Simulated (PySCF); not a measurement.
# C2H8O2Si: the cost of one run

The runs use PySCF 2.14.0; levels as typed in each script, gas phase, geometry from GFN2-xTB.

## (1) Starting geometry

SMILES `CO[SiH2]OC`, 13 atoms, charge 0, spin multiplicity 1.

Bond lengths: C1–O2 1.397 Å, C1–H6 1.093 Å, C1–H7 1.093 Å, C1–H8 1.091 Å, O2–Si3 1.625 Å, Si3–O4 1.625 Å, Si3–H9 1.454 Å, Si3–H10 1.454 Å, O4–C5 1.397 Å, C5–H11 1.093 Å, C5–H12 1.091 Å, C5–H13 1.093 Å. Angles: O2–C1–H6 111.5°, O2–C1–H7 110.3°, O2–C1–H8 108.1°, H6–C1–H7 108.6°, H6–C1–H8 109.2°, H7–C1–H8 109.1°, C1–O2–Si3 129.6°, O2–Si3–O4 115.0°, O2–Si3–H9 97.0°, O2–Si3–H10 115.0°, O4–Si3–H9 115.0°, O4–Si3–H10 97.0°, H9–Si3–H10 119.1°, Si3–O4–C5 129.5°, O4–C5–H11 111.5°, O4–C5–H12 108.1°, O4–C5–H13 110.3°, H11–C5–H12 109.2° and more.

As a file:

```mol
C2H8O2Si
  3D, bonds by distance, orders not assigned

 13 12  0  0  0  0  0  0  0  0999 V2000
    2.0232   -0.8907    0.2109 C   0  0
    1.2817    0.0665   -0.4866 O   0  0
   -0.0001    0.9392   -0.0001 Si  0  0
   -1.2817    0.0663    0.4868 O   0  0
   -2.0231   -0.8908   -0.2110 C   0  0
    1.3740   -1.5972    0.7342 H   0  0
    2.6734   -0.4069    0.9439 H   0  0
    2.6385   -1.4330   -0.5089 H   0  0
   -0.1932    1.6765   -1.2379 H   0  0
    0.1932    1.6761    1.2386 H   0  0
   -1.3739   -1.5971   -0.7346 H   0  0
   -2.6383   -1.4333    0.5087 H   0  0
   -2.6733   -0.4068   -0.9439 H   0  0
  1  2  8  0
  2  3  8  0
  3  4  8  0
  4  5  8  0
  1  6  8  0
  1  7  8  0
  1  8  8  0
  3  9  8  0
  3 10  8  0
  5 11  8  0
  5 12  8  0
  5 13  8  0
M  END
```

## (2) Density, bond paths and surface potential (PBE/def2-tzvp)

The input, input.py:

```python
import numpy as np
from pyscf import gto, scf, dft
from pyscf.scf import atom_ks, atom_hf
from scipy.linalg import block_diag

def solve(mol, dm0=None, hcore=None):
    mf = (dft.UKS if mol.spin else dft.RKS)(mol, xc='pbe')
    mf.grids.level = 3
    mf = mf.density_fit(auxbasis='def2-universal-jkfit')
    mf.conv_tol, mf.max_cycle = 1e-8, 80
    if hcore is not None:
        mf.get_hcore = lambda *args: hcore
    mf.kernel(dm0)
    if not mf.converged:
        mf = mf.newton().run(mf.mo_coeff, mf.mo_occ, max_cycle=30)
    assert mf.converged, 'SCF not converged'
    return mf

mol = gto.M(atom='''
C      2.02320    -0.89073     0.21095
O      1.28175     0.06648    -0.48661
Si    -0.00014     0.93920    -0.00008
O     -1.28167     0.06626     0.48680
C     -2.02306    -0.89078    -0.21105
H      1.37404    -1.59720     0.73425
H      2.67344    -0.40693     0.94394
H      2.63846    -1.43297    -0.50894
H     -0.19318     1.67649    -1.23790
H      0.19317     1.67613     1.23858
H     -1.37386    -1.59706    -0.73457
H     -2.63828    -1.43328     0.50868
H     -2.67333    -0.40680    -0.94389
''', basis='def2-tzvp', charge=0, spin=0, verbose=4)
mf = solve(mol)
mf.analyze()
# spherically averaged free atoms, for the promolecule
atm = atom_ks.get_atm_nrks(mol, xc='pbe')
pro = block_diag(*[(atm[a[0]][2] * atm[a[0]][3]) @ atm[a[0]][2].T for a in mol._atom])
np.savez('result.npz', e=mf.e_tot, c=mf.mo_coeff, occ=mf.mo_occ, eps=mf.mo_energy, pro=pro, dip=mf.dip_moment(verbose=0), s2=mf.spin_square()[0])
```

On the command line:

```console
OMP_NUM_THREADS=1 python input.py
```

**Question.** How long does this run take on 1 thread of Intel Xeon Platinum 8259CL at 2.50GHz (Skylake/Cascade Lake), shared host, and how much memory does it need?

About 34 s, with a peak of 0.7 GiB.
